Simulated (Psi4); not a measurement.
# As2 (SMILES [As]#[As]): CCSD/def2-TZVPPD

What is the vertical electron affinity of As2 at CCSD/def2-TZVPPD? 

Program for the calculation: Psi4 1.11.

1 further run of the same task is left out (set aside as unsound or not needed).

## 1. The structure to begin with

The species is As2 (2 atoms), meant as a singlet with charge 0. As SMILES, `[As]#[As]`. The shape is that of a PBE0-D4/def2-TZVP optimisation.

Bond lengths: As1–As2 2.089 Å.

## 2. A single-point energy at CCSD/def2-TZVPPD

calc.py reads:

```python
import psi4

psi4.set_memory('2200 MB')
psi4.set_num_threads(1)
psi4.set_output_file('as2.out', False)

molecule = psi4.geometry("""
0 1
As     0.000000     0.000000     0.002480
As     0.000000     0.000000     2.091490
symmetry c1
""")

psi4.set_options({
    'puream': True,
    'e_convergence': 1e-09,
    'd_convergence': 1e-08,
    'scf_type': 'pk',
    'num_frozen_docc': 18,
})

energy_value = psi4.energy('ccsd/def2-TZVPPD', molecule=molecule)
print(f'total energy {energy_value:.8f} hartree = {energy_value * 27.211386:.5f} eV')
```

Run with:

```bash
$ python calc.py
```

as2.out:

```text
[...]
  Running in c1 symmetry.
[...]
  Nuclear repulsion =  275.859848645832244
[...]
  Multiplicity = 1
[...]
  Nalpha       = 33
  Nbeta        = 33
[...]
    Number of basis functions: 108
[...]
   @RHF iter   1: -4466.91393871295986   -6.33011e+00   2.93390e-02 ADIIS/DIIS
[...]
   @RHF iter   9: -4468.40908003024833   -2.41926e-10   7.43831e-09 DIIS
[...]
    Orbital Energies [Eh]
    ---------------------
    Doubly Occupied:
       1A   -432.595142     2A   -432.595134     3A    -56.320262
       4A    -56.320256     5A    -50.164855     6A    -50.164855
       7A    -50.164843     8A    -50.164843     9A    -50.163491
      10A    -50.163474    11A     -8.040613    12A     -8.040344
      13A     -5.893914    14A     -5.893914    15A     -5.893721
      16A     -5.893721    17A     -5.891488    18A     -5.889982
      19A     -2.129571    20A     -2.127316    21A     -2.127316
      22A     -2.126259    23A     -2.126259    24A     -2.125331
      25A     -2.125331    26A     -2.119171    27A     -2.119171
      28A     -2.114346    29A     -0.861345    30A     -0.605222
      31A     -0.377823    32A     -0.341611    33A     -0.341611
[...]
  @RHF Final Energy: -4468.40908003024833
   => Energetics <=
    Nuclear Repulsion Energy =            275.8598486458322441
    One-Electron Energy =               -6780.4927874131417411
    Two-Electron Energy =                2036.2238587370607092
    Total Energy =                      -4468.4090800302492426
[...]
 Multipole Moments:
 ------------------------------------------------------------------------------------
     Multipole            Electronic (a.u.)      Nuclear  (a.u.)        Total (a.u.)
 ------------------------------------------------------------------------------------
 L = 1.  Multiply by 2.5417464519 to convert [e a0] to [Debye]
 Dipole X            :         -0.0000000            0.0000000           -0.0000000
 Dipole Y            :         -0.0000000            0.0000000           -0.0000000
 Dipole Z            :          0.0000000            0.0000000            0.0000000
 Magnitude           :                                                    0.0000000
[...]
      * MP2 total energy                      = -4468.922845962496467
[...]
      * CCSD total energy                     = -4468.914756416670571
```

The script printed:

```text
total energy -4468.91475642 hartree = -121605.36444 eV
```

It took 76 s on 1 thread of AMD EPYC 7R43 (Zen 3), shared host; peak memory 0.94 GiB.

## 3. The doublet anion

input.dat reads:

```
memory 2200 MB

molecule geom {
  -1 2
  As     0.000000     0.000000     0.002480
  As     0.000000     0.000000     2.091490
  units angstrom
  symmetry c1
}

set basis def2-TZVPPD
set reference uhf
set puream true
set e_convergence 1e-09
set d_convergence 1e-08
set scf_type pk
set num_frozen_docc 18
set maxiter 100

e = energy("ccsd")
```

Run with:

```bash
$ psi4 -i input.dat -o output.dat -n 1
```

output.dat:

```text
[...]
  Running in c1 symmetry.
[...]
  Nuclear repulsion =  275.859848645832244
[...]
  Multiplicity = 2
[...]
  Nalpha       = 34
  Nbeta        = 33
[...]
    Number of basis functions: 108
[...]
   @UHF iter   1: -4466.67644470004416   -6.09262e+00   3.02331e-02 DIIS/ADIIS
[...]
   @UHF iter  12: -4468.42106678356413   -7.27596e-12   2.32128e-09 DIIS
[...]
   @S^2 Observed:                7.753020580E-01
[...]
    Orbital Energies [Eh]
    ---------------------
    Alpha Occupied:
       1A   -432.345757     2A   -432.345750     3A    -56.071573
       4A    -56.071566     5A    -49.917186     6A    -49.917174
       7A    -49.916491     8A    -49.916479     9A    -49.915128
      10A    -49.915111    11A     -7.793553    12A     -7.793306
      13A     -5.648354    14A     -5.648174    15A     -5.647792
      16A     -5.647599    17A     -5.645569    18A     -5.644061
      19A     -1.884921    20A     -1.880957    21A     -1.878825
      22A     -1.878418    23A     -1.878082    24A     -1.877934
      25A     -1.877171    26A     -1.874731    27A     -1.871196
      28A     -1.868353    29A     -0.638375    30A     -0.404334
      31A     -0.172039    32A     -0.157548    33A     -0.121856
      34A     -0.033382
[...]
  @UHF Final Energy: -4468.42106678356413
   => Energetics <=
    Nuclear Repulsion Energy =            275.8598486458322441
    One-Electron Energy =               -6796.6212749774749682
    Two-Electron Energy =                2052.3403595480795047
    Total Energy =                      -4468.4210667835632194
  UHF NO Occupations:
  HONO-2 :   32  A 1.9978196
  HONO-1 :   33  A 1.9916617
[...]
 Multipole Moments:
 ------------------------------------------------------------------------------------
     Multipole            Electronic (a.u.)      Nuclear  (a.u.)        Total (a.u.)
 ------------------------------------------------------------------------------------
 L = 1.  Multiply by 2.5417464519 to convert [e a0] to [Debye]
 Dipole X            :          0.0000000            0.0000000            0.0000000
 Dipole Y            :          0.0000000            0.0000000            0.0000000
 Dipole Z            :         -0.0000000            0.0000000           -0.0000000
 Magnitude           :                                                    0.0000000
[...]
      * MP2 total energy                      = -4468.933269506189390
[...]
      * CCSD total energy                     = -4468.930864707192995
[...]
```

Wall time 3.4 min (1 thread of AMD EPYC 7R43 (Zen 3), shared host); peak memory 0.96 GiB.

## 4. What came out

At CCSD/def2-TZVPPD, 18 core orbitals frozen:

| quantity | value |
| --- | --- |
| singlet As2: total energy | -4468.91476 Eh |
| singlet As2: HOMO energy (Hartree–Fock orbitals) | -9.30 eV |
| singlet As2: LUMO energy (Hartree–Fock orbitals) | 0.21 eV |
| singlet As2: HOMO–LUMO gap (Hartree–Fock orbitals) | 9.51 eV |
| singlet As2: correlation energy (18 core orbitals frozen) | -505.7 mEh |
| singlet As2: T1 diagnostic | 0.012 |
| doublet anion: total energy | -4468.93086 Eh |
| doublet anion: HOMO energy (Hartree–Fock orbitals) (highest over α and β) | -0.91 eV |
| doublet anion: LUMO energy (Hartree–Fock orbitals) (lowest over α and β) | 5.65 eV |
| doublet anion: correlation energy (18 core orbitals frozen) | -509.8 mEh |
| doublet anion: ⟨S²⟩ of the reference determinant | 0.775 |
| doublet anion: T1 diagnostic | 0.018 |
| vertical electron affinity (to the doublet anion) | 0.438 eV |

In words: At fixed nuclei the extra electron is bound by 0.44 eV (10.1 kcal/mol).
